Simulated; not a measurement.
# InGaSe: from a guess to a relaxed structure

Where does this trial cell of InGaSe go when cell and atoms are let free, and does the end survive a random kick?

Method: DFT PBE, scalar-relativistic, plane waves, PAW.

### Step 1. The structure to begin with

Symmetry: P6_3/mmc, No. 194, hexagonal system. The conventional cell has a = 4.578 Å, b = 4.578 Å, c = 7.975 Å, α = 90.00°, β = 90.00°, γ = 120.00°. In (site symmetry -6m2) has 3 Se at 2.64 Å as nearest neighbours. Around Ga (site symmetry -3m) lie 6 In at 3.31 Å and 6 Se at 3.31 Å. Around Se (site symmetry -6m2) lie 3 In at 2.64 Å and 6 Ga at 3.31 Å.

Structure file:

```
In Ga Se
1.0
     4.57809    0.00000    0.00000
    -2.28905    3.96474    0.00000
     0.00000    0.00000    7.97483
In Ga Se
2 2 2
Direct
  0.33333 0.66667 0.75000
  0.66667 0.33333 0.25000
  0.00000 0.00000 0.00000
  0.00000 0.00000 0.50000
  0.33333 0.66667 0.25000
  0.66667 0.33333 0.75000
```

The cell is invented: species swapped into a database cell of EuAgSb (P6_3/mmc, No. 194), with Ga on the Eu sites, In on the Ag sites and Se on the Sb sites. Its size is a rough estimate.

### Step 2. The guess as it stands, on a coarse mesh

input.yaml reads:

```yaml
crystal:
  lattice:
    - [4.57809118, 0.0, 0.0]
    - [-2.28904559, 3.96474327, 0.0]
    - [0.0, 0.0, 7.97483329]
  atoms:
    - { symbol: In, position: [0.33333333, 0.66666667, 0.75] }
    - { symbol: In, position: [0.66666667, 0.33333333, 0.25] }
    - { symbol: Ga, position: [0.0, 0.0, 0.0] }
    - { symbol: Ga, position: [0.0, 0.0, 0.5] }
    - { symbol: Se, position: [0.33333333, 0.66666667, 0.25] }
    - { symbol: Se, position: [0.66666667, 0.33333333, 0.75] }
basis:
  ecutwfc: 420
kpoints:
  mp_grid: { grid: [6, 6, 2] }
hamiltonian:
  xc: pbe
scf:
  occupations: { method: gaussian, width: 0.1 }
  lower_state_search: "off"
output:
  forces: true
  stress: true
  eigenvalues: true
```

On the command line:

```bash
$ dft run input.yaml --threads 1 --pin off --max-ram 2560MiB --backend cpu --events-out ev --progress --plain --runs-dir out
```

The program printed, shortened:

```text
[...]
SCF converged after 7 iterations
Free energy (F): -29698.984234 eV
[...]
E sigma→0 (E₀):  -29698.971356 eV
Entropy (-TS):   -0.025757 eV (-4.293 meV/atom)
Fermi energy:    9.506965 eV
[...]
--- Forces (eV/Å), atoms counted from 1 ---
  atom   1  In    -0.00000000    -0.00000000     0.00000000
  atom   2  In     0.00000000     0.00000000    -0.00000000
  atom   3  Ga     0.00000000     0.00000000     0.00000000
  atom   4  Ga    -0.00000000     0.00000000    -0.00000000
  atom   5  Se     0.00000000    -0.00000000    -0.00000000
  atom   6  Se    -0.00000000     0.00000000     0.00000000
[...]
--- Stress (GPa, compression-positive) ---
       11.523959       0.000000      -0.000000
       -0.000000      11.523959       0.000000
       -0.000000       0.000000       0.225169
  P = ⅓ Tr σ = 7.7577 GPa (77.577 kbar)
--- Band table (eV; the first three rows and the last of 14) ---
[...]
```

Wall time 3.4 s (1 thread of Intel Xeon 6975P-C (Granite Rapids), shared host); peak memory 0.5 GiB.

From the probe: pressure 7.8 GPa, largest force 0.00 eV/Å, gap on this mesh none (metal). A cheap, loose relaxation comes first.

### Step 3. A loose first relaxation

Changes to input.yaml since step 2:

```diff
@@ -25 +25,6 @@
   eigenvalues: true
+relax:
+  adjacent_minimum: "off"
+  f_tol: 0.04
+  max_steps: 70
+  cell: { stress_tol: 0.4 }
```

On the command line:

```bash
$ dft run input.yaml --threads 1 --pin off --max-ram 2560MiB --backend cpu --events-out ev --progress --plain --runs-dir out
```

The program printed:

```text
Warning: RAYON_NUM_THREADS=1 ignored (pool sized by the plan → 1); use --threads N
Engine: dft, x86_64-unknown-linux-gnu
Pseudopotentials: kind: paw
Pseudopotential: In, paw, valence charge 13, recommended cutoff 420 eV (normal), In.paw
Pseudopotential: Ga, paw, valence charge 13, recommended cutoff 420 eV (normal), Ga.paw
Pseudopotential: Se, paw, valence charge 16, recommended cutoff 420 eV (normal), Se.paw
Functional definition: PBE
  parameter kappa = 0.804
  parameter beta = 0.06672455060314922
  exchange = pbe_x(kappa = kappa, mu = beta*pi^2/3)
  correlation = pbe_c(beta = beta)
Crystal: 6 atoms, lattice volume = 144.751 Å³
Basis set: ecut = 420 eV, 2877 PW (Γ), exchange–correlation on 64×64×108 points (8 copies of the dense FFT grid, shifted against one another)
Bands: 51, of which v1, the nominal top of the filled ones, is band 42 counted from 1 (41 counted from 0)
Symmetry: 24 space group operations
Space group: P63/mmc (ITA 194), of the structure as read, at distance tolerance 5.3e-5 Å
k-points: 14 of 72
Non-local potential: In, projectors of the file, l = 0: 2, l = 1: 2, l = 2: 2, l = 3: 2
Non-local potential: Ga, projectors of the file, l = 0: 2, l = 1: 2, l = 2: 3, l = 3: 1
Non-local potential: Se, projectors of the file, l = 0: 2, l = 1: 2, l = 2: 3, l = 3: 1
PAW form: soft (Blöchl's): semilocal exchange-correlation on the pseudo side does not see the compensation charge
PAW one-centre angular grid: In, 590 points (default); XC on 64 Gauss nodes
PAW one-centre angular grid: Ga, 590 points (default); XC on 64 Gauss nodes
PAW one-centre angular grid: Se, 590 points (default); XC on 64 Gauss nodes
Initial density: superposition of atomic densities (neutral atoms: chi_scale 0, normalization atom), corrected by the library's trained network
Initial wavefunctions: pseudopotential atomic-orbital guess
Functional: x = pbe(κ = 0.804, μ = 0.2195149727645171), c = pbe(β = 0.06672455060314922)
SCF iter   1: F=—  HF=-29698.986304 eV  |F-HF|=—  |Δ(HF+E_count)|=         —  Δρ=2.40e-3  dr2=8.41e-3  ethr=1.77e-3  ⟨swp⟩=6.9  Hψ=2891  notcnv=0
preconditioner: auto → Resta (q_TF=auto, 2.492 Å⁻¹)  ε∞=4.0  [insulator: Δε(μ)=0.108 eV  Ē_g=14.274 eV  σ=0.100 eV  W_gap=0.55  n_scr=36 (ndim 8)  ℏωp=24.7 eV  f_vac=0.000  D(μ)=5.22/eV (n_scr^D=36)  ε∞_Penn≈4.0]
SCF iter   2: F=—  HF=-29698.984298 eV  |F-HF|=—  |Δ(HF+E_count)|=   2.01e-3  Δρ=1.32e-3  dr2=2.52e-3  ethr=1.00e-5  ⟨swp⟩=2.6  Hψ=1376  notcnv=0
SCF iter   3: F=—  HF=-29698.984243 eV  |F-HF|=—  |Δ(HF+E_count)|=   5.59e-5  Δρ=2.94e-4  dr2=1.61e-4  ethr=3.00e-6  ⟨swp⟩=2.0  Hψ=833  notcnv=0
SCF iter   4: F=—  HF=-29698.984204 eV  |F-HF|=—  |Δ(HF+E_count)|=   3.87e-5  Δρ=9.88e-5  dr2=1.84e-5  ethr=1.92e-7  ⟨swp⟩=2.0  Hψ=1265  notcnv=0
SCF iter   5: F=—  HF=-29698.984234 eV  |F-HF|=—  |Δ(HF+E_count)|=   2.97e-5  Δρ=3.84e-5  dr2=2.51e-6  ethr=2.20e-8  ⟨swp⟩=2.0  Hψ=1266  notcnv=0
SCF iter   6: F=—  HF=-29698.984234 eV  |F-HF|=—  |Δ(HF+E_count)|=   7.51e-7  Δρ=1.69e-5  dr2=2.79e-7  ethr=2.98e-9  ⟨swp⟩=2.0  Hψ=1125  notcnv=0
SCF iter   7: F=-29698.984234 eV  HF=-29698.984234 eV  |F-HF|=1.06e-8  |Δ(HF+E_count)|=   2.87e-7  Δρ=5.52e-6  dr2=3.50e-8  ethr=1.19e-10  ⟨swp⟩=8.6  Hψ=3027  notcnv=0
SCF 1 converged in 7 iterations: F = -29698.984234 eV  dr2 = 3.50e-8
relax step   1: F+E_penalty+E_count = -29698.98423410 eV  Δ(F+E_penalty+E_count) = +0.000e0 eV  max|allowed force component| = 3.732e-16 eV/Å  Δτ_max = 0.0000 Å  P = +7.758 GPa  Ω = 144.751 Å³  (7 SCF iters, dr2 threshold 1.00e-7 eV, accepted)
Crystal: 6 atoms, lattice volume = 157.762 Å³
Basis set: ecut = 420 eV, 3027 PW (Γ), exchange–correlation on 64×64×108 points (8 copies of the dense FFT grid, shifted against one another)
Initial density: handed on by an earlier stage of this run
Initial wavefunctions: those handed on with the density
iter 1 solved again at ethr=1.40e-4 eV; its pass at ethr=3.10e-3 eV (dr2=1.18e-1 eV) is discarded
SCF iter   1: F=—  HF=-29699.715600 eV  |F-HF|=—  |Δ(HF+E_count)|=         —  Δρ=5.47e-3  dr2=1.18e-1  ethr=1.40e-4  ⟨swp⟩=1.0  Hψ=4341  notcnv=0
preconditioner: auto → Resta (q_TF=auto, 2.456 Å⁻¹)  ε∞=3.9  [insulator: Δε(μ)=0.103 eV  Ē_g=13.941 eV  σ=0.100 eV  W_gap=0.51  n_scr=36 (ndim 8)  ℏωp=23.7 eV  f_vac=0.000  D(μ)=4.66/eV (n_scr^D=34)  ε∞_Penn≈3.9]
SCF iter   2: F=—  HF=-29699.694951 eV  |F-HF|=—  |Δ(HF+E_count)|=   2.06e-2  Δρ=3.06e-3  dr2=3.80e-2  ethr=1.40e-4  ⟨swp⟩=1.1  Hψ=716  notcnv=0
preconditioner: auto → Kerker (q_TF=auto, 2.456 Å⁻¹)  [metal: Δε(μ)=0.080 eV  Ē_g=13.951 eV  σ=0.100 eV  W_gap=0.42  n_scr=36 (ndim 8)  ℏωp=23.7 eV  f_vac=0.000  D(μ)=5.09/eV (n_scr^D=36)]
SCF iter   3: F=—  HF=-29699.686995 eV  |F-HF|=—  |Δ(HF+E_count)|=   7.96e-3  Δρ=8.16e-4  dr2=8.87e-4  ethr=4.52e-5  ⟨swp⟩=2.3  Hψ=1130  notcnv=0
SCF iter   4: F=—  HF=-29699.686257 eV  |F-HF|=—  |Δ(HF+E_count)|=   7.38e-4  Δρ=4.13e-4  dr2=2.54e-4  ethr=1.06e-6  ⟨swp⟩=2.0  Hψ=1303  notcnv=0
SCF iter   5: F=—  HF=-29699.686258 eV  |F-HF|=—  |Δ(HF+E_count)|=   8.41e-7  Δρ=1.00e-4  dr2=3.79e-5  ethr=3.03e-7  ⟨swp⟩=2.0  Hψ=1161  notcnv=0
SCF iter   6: F=—  HF=-29699.686250 eV  |F-HF|=—  |Δ(HF+E_count)|=   8.43e-6  Δρ=2.88e-5  dr2=1.83e-6  ethr=4.52e-8  ⟨swp⟩=2.0  Hψ=1303  notcnv=0
SCF iter   7: F=-29699.686249 eV  HF=-29699.686249 eV  |F-HF|=4.12e-7  |Δ(HF+E_count)|=   6.05e-7  Δρ=1.27e-5  dr2=2.41e-7  ethr=7.14e-10  ⟨swp⟩=8.6  Hψ=3756  notcnv=0
SCF 2 converged in 7 iterations: F = -29699.686249 eV  dr2 = 2.41e-7
relax step   2: F+E_penalty+E_count = -29699.68624877 eV  Δ(F+E_penalty+E_count) = -7.020e-1 eV  max|allowed force component| = 5.212e-16 eV/Å  Δτ_max = 0.0000 Å  P = +2.689 GPa  Ω = 157.762 Å³  energy of the carried Pulay correction = -2.823e-3 eV  (7 SCF iters, dr2 threshold 6.00e-7 eV, accepted)
Crystal: 6 atoms, lattice volume = 162.471 Å³
Basis set: ecut = 420 eV, 3223 PW (Γ), exchange–correlation on 64×64×108 points (8 copies of the dense FFT grid, shifted against one another)
iter 1 solved again at ethr=1.86e-5 eV; its pass at ethr=3.10e-3 eV (dr2=1.56e-2 eV) is discarded
SCF iter   1: F=—  HF=-29700.042621 eV  |F-HF|=—  |Δ(HF+E_count)|=         —  Δρ=2.40e-3  dr2=1.56e-2  ethr=1.86e-5  ⟨swp⟩=2.1  Hψ=4743  notcnv=0
preconditioner: auto → Resta (q_TF=auto, 2.444 Å⁻¹)  ε∞=3.8  [insulator: Δε(μ)=0.165 eV  Ē_g=13.818 eV  σ=0.100 eV  W_gap=0.52  n_scr=34 (ndim 8)  ℏωp=23.3 eV  f_vac=0.000  D(μ)=2.63/eV (n_scr^D=22)  ε∞_Penn≈3.8]
SCF iter   2: F=—  HF=-29700.040488 eV  |F-HF|=—  |Δ(HF+E_count)|=   2.13e-3  Δρ=1.44e-3  dr2=5.92e-3  ethr=1.86e-5  ⟨swp⟩=1.1  Hψ=717  notcnv=0
SCF iter   3: F=—  HF=-29700.039903 eV  |F-HF|=—  |Δ(HF+E_count)|=   5.85e-4  Δρ=3.45e-4  dr2=1.33e-4  ethr=7.05e-6  ⟨swp⟩=2.0  Hψ=1117  notcnv=0
SCF iter   4: F=—  HF=-29700.039809 eV  |F-HF|=—  |Δ(HF+E_count)|=   9.38e-5  Δρ=1.82e-4  dr2=4.29e-5  ethr=1.58e-7  ⟨swp⟩=3.0  Hψ=1442  notcnv=0
SCF iter   5: F=—  HF=-29700.039809 eV  |F-HF|=—  |Δ(HF+E_count)|=   1.99e-7  Δρ=5.47e-5  dr2=7.76e-6  ethr=5.11e-8  ⟨swp⟩=2.0  Hψ=1246  notcnv=0
SCF iter   6: F=—  HF=-29700.039808 eV  |F-HF|=—  |Δ(HF+E_count)|=   1.97e-6  Δρ=2.05e-5  dr2=9.83e-7  ethr=9.23e-9  ⟨swp⟩=2.0  Hψ=1301  notcnv=0
SCF iter   7: F=-29700.039807 eV  HF=-29700.039807 eV  |F-HF|=6.55e-10  |Δ(HF+E_count)|=   1.13e-7  Δρ=6.66e-6  dr2=8.55e-8  ethr=7.14e-10  ⟨swp⟩=7.4  Hψ=3521  notcnv=0
SCF 3 converged in 7 iterations: F = -29700.039807 eV  dr2 = 8.55e-8
relax step   3: F+E_penalty+E_count = -29700.03980739 eV  Δ(F+E_penalty+E_count) = -3.536e-1 eV  max|allowed force component| = 1.527e-16 eV/Å  Δτ_max = 0.0000 Å  P = +0.121 GPa  Ω = 162.471 Å³  energy of the carried Pulay correction = -3.964e-3 eV  (7 SCF iters, dr2 threshold 6.00e-7 eV, accepted)
[... 11 lines left out ...]
relax step   4: F+E_penalty+E_count = -29700.19783446 eV  Δ(F+E_penalty+E_count) = -1.580e-1 eV  max|allowed force component| = 5.181e-16 eV/Å  Δτ_max = 0.0000 Å  P = -0.432 GPa  Ω = 159.751 Å³  energy of the carried Pulay correction = -3.603e-3 eV  (6 SCF iters, dr2 threshold 6.00e-7 eV, accepted)
[... 12 lines left out ...]
relax step   5: F+E_penalty+E_count = -29700.30052468 eV  Δ(F+E_penalty+E_count) = -1.027e-1 eV  max|allowed force component| = 5.921e-16 eV/Å  Δτ_max = 0.0000 Å  P = -0.359 GPa  Ω = 154.675 Å³  energy of the carried Pulay correction = -2.738e-3 eV  (7 SCF iters, dr2 threshold 6.00e-7 eV, accepted)
[... 13 lines left out ...]
relax step   6: F+E_penalty+E_count = -29700.33800413 eV  Δ(F+E_penalty+E_count) = -3.748e-2 eV  max|allowed force component| = 4.341e-16 eV/Å  Δτ_max = 0.0000 Å  P = +0.022 GPa  Ω = 148.870 Å³  energy of the carried Pulay correction = -1.679e-3 eV  (8 SCF iters, dr2 threshold 6.00e-7 eV, accepted)
Basis set: ecut = 420 eV, 2895 PW (Γ), exchange–correlation on 72×72×90 points (8 copies of the dense FFT grid, shifted against one another)
Initial wavefunctions: pseudopotential atomic-orbital guess (no wavefunctions were taken with the density)
iter 1 solved again at ethr=3.90e-7 eV; its pass at ethr=3.10e-3 eV (dr2=3.27e-4 eV) is discarded
SCF iter   1: F=—  HF=-29700.324236 eV  |F-HF|=—  |Δ(HF+E_count)|=         —  Δρ=1.84e-3  dr2=1.53e-4  ethr=3.90e-7  ⟨swp⟩=2.4  Hψ=4008  notcnv=0
preconditioner: auto → Kerker (q_TF=auto, 2.480 Å⁻¹)  [metal: Δε(μ)=0.039 eV  Ē_g=13.984 eV  σ=0.100 eV  W_gap=0.22  n_scr=40 (ndim 8)  ℏωp=24.3 eV  f_vac=0.000  D(μ)=5.51/eV (n_scr^D=40)]
SCF iter   2: F=—  HF=-29700.347170 eV  |F-HF|=—  |Δ(HF+E_count)|=   2.29e-2  Δρ=9.59e-4  dr2=7.29e-5  ethr=1.83e-7  ⟨swp⟩=2.0  Hψ=1308  notcnv=0
SCF iter   3: F=—  HF=-29700.353691 eV  |F-HF|=—  |Δ(HF+E_count)|=   6.52e-3  Δρ=3.87e-4  dr2=1.16e-5  ethr=8.68e-8  ⟨swp⟩=2.0  Hψ=1148  notcnv=0
SCF iter   4: F=—  HF=-29700.354984 eV  |F-HF|=—  |Δ(HF+E_count)|=   1.29e-3  Δρ=2.52e-5  dr2=1.03e-6  ethr=1.38e-8  ⟨swp⟩=2.0  Hψ=1168  notcnv=0
SCF iter   5: F=—  HF=-29700.354978 eV  |F-HF|=—  |Δ(HF+E_count)|=   5.08e-6  Δρ=1.10e-5  dr2=1.53e-7  ethr=1.23e-9  ⟨swp⟩=2.0  Hψ=1302  notcnv=0
SCF iter   6: F=—  HF=-29700.354979 eV  |F-HF|=—  |Δ(HF+E_count)|=   3.07e-7  Δρ=4.57e-6  dr2=2.39e-8  ethr=1.82e-10  ⟨swp⟩=2.0  Hψ=1306  notcnv=0
SCF iter   7: F=—  HF=-29700.354979 eV  |F-HF|=—  |Δ(HF+E_count)|=   4.58e-8  Δρ=2.67e-6  dr2=5.75e-9  ethr=2.85e-11  ⟨swp⟩=2.0  Hψ=1279  notcnv=0
SCF iter   8: F=-29700.354979 eV  HF=-29700.354979 eV  |F-HF|=1.46e-10  |Δ(HF+E_count)|=   3.71e-8  Δρ=3.74e-7  dr2=2.43e-10  ethr=4.57e-12  ⟨swp⟩=4.0  Hψ=2112  notcnv=0
SCF 7 converged in 8 iterations: F = -29700.354979 eV  dr2 = 2.43e-10
relax step   7: F+E_penalty+E_count = -29700.35497886 eV  Δ(F+E_penalty+E_count) = -1.697e-2 eV  max|allowed force component| = 6.661e-16 eV/Å  Δτ_max = 0.0000 Å  P = +0.279 GPa  Ω = 148.870 Å³  stress off target by 3.41e-1 GPa  SCF on the basis re-selected at this cell (its energy is not comparable with the rows above)  (8 SCF iters)
basis re-selected at this cell: Δ(F+E_penalty+E_count) = -1.697e-2 eV, ΔP = +0.257 GPa vs the last step (what re-selecting the basis moved, of the pressure what is left beyond the Pulay correction that the steps carried, after the strain that the cell walked since its last selection, with what the two solves' SCF thresholds leave and, on support functions, any second-order correction that the steps lacked; it is no measure of the basis error at this ecutwfc). The dense FFT grid was sized anew with the basis: this SCF ran on 36×36×45 points, the steps before it on 32×32×54, so part of this shift can come from that change (see relax.cell in the input reference). This SCF's stress stands 3.41e-1 GPa from its target on what of the cell is left free (relax.cell.stress_tol is 4.00e-1 GPa) and its largest allowed force component is 6.66e-16 eV/Å (relax.f_tol is 4.00e-2 eV/Å): within both
SCF converged after 8 iterations
Free energy (F): -29700.354979 eV
Harris-Foulkes:  -29700.354979 eV  (|F-HF|=1.46e-10)
Internal energy: -29700.327390 eV  (E = F + TS)
E sigma→0 (E₀):  -29700.341184 eV
Entropy (-TS):   -0.027589 eV (-4.598 meV/atom)
Fermi energy:    8.751689 eV
--- Per-component energies (eV) ---
  E_band       = -933.191929
  E_kinetic    = 941.929480
  E_local      = -10699.007221  (includes V_loc(G=0)·N_el)
  E_nonlocal   = 383.221035
  E_hartree    = 4955.947563
  E_xc         = -777.897989
  E_vxc        = -510.008825  (∫ρ·V_xc dr)
  E_paw        = -16091.834054  (= ΣΔE_a)
  E_vpaw       = -961.220795  (= ΣTr[D̂ρ^β])
  E_aug_tail   = -0.001356  (compensation charges beyond the density's cutoff)
  E_ewald      = -8412.684848
  E_smearing   = -0.027589  (= −TS)
  E_closure    = 0.000000  (closes the sum)
  Σ components = -29700.354979   (vs F -29700.354979, Δ=0.00e0)
--- Forces (eV/Å), atoms counted from 1 ---
  atom   1  In    -0.00000000    -0.00000000    -0.00000000
  atom   2  In     0.00000000     0.00000000     0.00000000
  atom   3  Ga    -0.00000000     0.00000000     0.00000000
  atom   4  Ga    -0.00000000    -0.00000000     0.00000000
  atom   5  Se    -0.00000000    -0.00000000    -0.00000000
  atom   6  Se     0.00000000     0.00000000     0.00000000
  max |Σ_I F_I| component: 6.01e-17 eV/Å
--- Stress (GPa, compression-positive) ---
        0.340911       0.000000       0.000000
        0.000000       0.340911       0.000000
        0.000000       0.000000       0.155464
  P = ⅓ Tr σ = 0.2791 GPa (2.791 kbar)
--- Band table (eV; the first three rows and the last of 14) ---
  k-point 0: bands = ["-39.1400", "-39.1400", "-39.1400", "-39.1400", "-39.0962", "-39.0962", "-39.0961", "-39.0961", "-39.0826", "-39.0825", "-6.2871", "-6.2629", "-6.2629", "-6.2566", "-6.2566", "-6.2520", "-6.2520", "-6.1947", "-6.1947", "-6.1516", "-5.8755", "-5.6824", "-5.6824", "-5.6791", "-5.6722", "-5.6722", "-5.6659", "-5.6659", "-5.6580", "-5.6580", "-4.6988", "-3.7115", "2.3104", "2.8052", "4.4592", "5.4278", "5.4278", "6.0496", "6.0496", "6.7086", "6.9879", "7.4384", "8.4488", "8.4488", "9.4547", "11.0734", "11.0734", "11.1694", "11.1694", "13.1571", "13.8766"]
  k-point 1: bands = ["-39.1400", "-39.1400", "-39.1400", "-39.1400", "-39.0962", "-39.0962", "-39.0962", "-39.0962", "-39.0825", "-39.0825", "-6.2562", "-6.2562", "-6.2562", "-6.2562", "-6.2273", "-6.2273", "-6.2273", "-6.2273", "-6.2191", "-6.2191", "-5.7565", "-5.7565", "-5.6894", "-5.6894", "-5.6894", "-5.6894", "-5.6501", "-5.6501", "-5.6501", "-5.6501", "-4.2724", "-4.2724", "2.2703", "2.2703", "5.8322", "5.8322", "5.8322", "5.8322", "6.0932", "6.0932", "7.3742", "7.3742", "8.7205", "8.7205", "8.7205", "8.7205", "11.3082", "11.3082", "13.4777", "13.4777", "14.7170"]
  k-point 2: bands = ["-39.1400", "-39.1400", "-39.1400", "-39.1400", "-39.0962", "-39.0962", "-39.0961", "-39.0961", "-39.0826", "-39.0825", "-6.2864", "-6.2652", "-6.2627", "-6.2576", "-6.2547", "-6.2539", "-6.2511", "-6.1950", "-6.1946", "-6.1522", "-5.8591", "-5.7027", "-5.6799", "-5.6796", "-5.6783", "-5.6765", "-5.6705", "-5.6640", "-5.6557", "-5.6522", "-4.5955", "-3.7171", "2.0648", "3.0028", "3.7517", "4.9799", "5.6834", "6.1350", "6.1927", "6.5128", "6.9757", "6.9765", "8.7203", "8.9424", "10.0519", "10.8308", "11.3124", "11.5916", "12.4272", "13.0322", "14.4903"]
  k-point 13: bands = ["-39.1400", "-39.1400", "-39.1400", "-39.1400", "-39.0962", "-39.0962", "-39.0962", "-39.0962", "-39.0825", "-39.0825", "-6.2608", "-6.2608", "-6.2515", "-6.2515", "-6.2275", "-6.2275", "-6.2258", "-6.2258", "-6.2179", "-6.2179", "-5.7362", "-5.7362", "-5.6947", "-5.6947", "-5.6762", "-5.6762", "-5.6704", "-5.6704", "-5.6698", "-5.6698", "-4.0004", "-4.0004", "2.2686", "2.2686", "2.3347", "2.3347", "6.8034", "6.8034", "7.0126", "7.0126", "8.2798", "8.2798", "9.2633", "9.2633", "11.1418", "11.1418", "11.1418", "11.1418", "12.5464", "12.5464", "14.4307"]
--- Relaxed structure (6 steps of the walk, 6 accepted, 1 SCFs on fresh bases) ---
  F+E_penalty+E_count = -29700.35497886 eV   max|allowed force component| = 6.661e-16 eV/Å   (the final SCF, on the basis selected at the relaxed cell)
  cell:  # Å, volume = 148.8702 Å³
    - [5.205290502196765, -3.172401580762093e-32, 2.23901302568123e-34]
    - [-2.6026452510983824, 4.507913808980256, 2.2148999402889845e-33]
    - [1.3650917409523366e-33, 4.680314540408012e-33, 6.3443503030417645]
  atoms:
    - { symbol: In, position: [0.3333333333333333, 0.6666666666666666, 0.75] }
    - { symbol: In, position: [0.6666666666666666, 0.3333333333333333, 0.25] }
    - { symbol: Ga, position: [2.389411176459253e-34, 1.4454855335848259e-34, -7.379196187790428e-36] }
    - { symbol: Ga, position: [1.8789570135016697e-34, 2.9837385168162856e-34, 0.5] }
    - { symbol: Se, position: [0.3333333333333333, 0.6666666666666666, 0.25] }
    - { symbol: Se, position: [0.6666666666666666, 0.3333333333333333, 0.75] }
```

Run time: 35 s. Hardware: 1 thread of Intel Xeon 6975P-C (Granite Rapids), shared host; peak memory 0.52 GiB.

The steps of the relaxation:

```
step  E - E(step 1) (eV/cell)  largest force component (eV/Å)  pressure (GPa)  volume (Å³)
   1                   0.0000                          0.0000            7.76       144.75
   2                  -0.7020                          0.0000            2.69       157.76
   3                  -1.0556                          0.0000            0.12       162.47
   4                  -1.2136                          0.0000           -0.43       159.75
   5                  -1.3163                          0.0000           -0.36       154.68
   6                  -1.3538                          0.0000            0.02       148.87
   7                  -1.3707                          0.0000            0.28       148.87
```

Step 1 is the start. Step 7 repeats the geometry before it on a plane-wave basis chosen anew for that cell, so its energy need not be comparable with the rows above.

|  | before | after | change |
| --- | --- | --- | --- |
| a (Å) | 4.578 | 5.205 | +13.7 % |
| b (Å) | 4.578 | 5.205 | +13.7 % |
| c (Å) | 7.975 | 6.344 | -20.4 % |
| volume (Å³/atom) | 24.13 | 24.81 | +2.8 % |
| shortest distance (Å) | 2.643 | 3.005 | +13.7 % |
| space group (0.01 Å) | P6_3/mmc | P6_3/mmc | same |

The run keeps the 24 symmetry operations of the start, so it could not have lowered the symmetry.

(Part 1 of 3 ends here.)
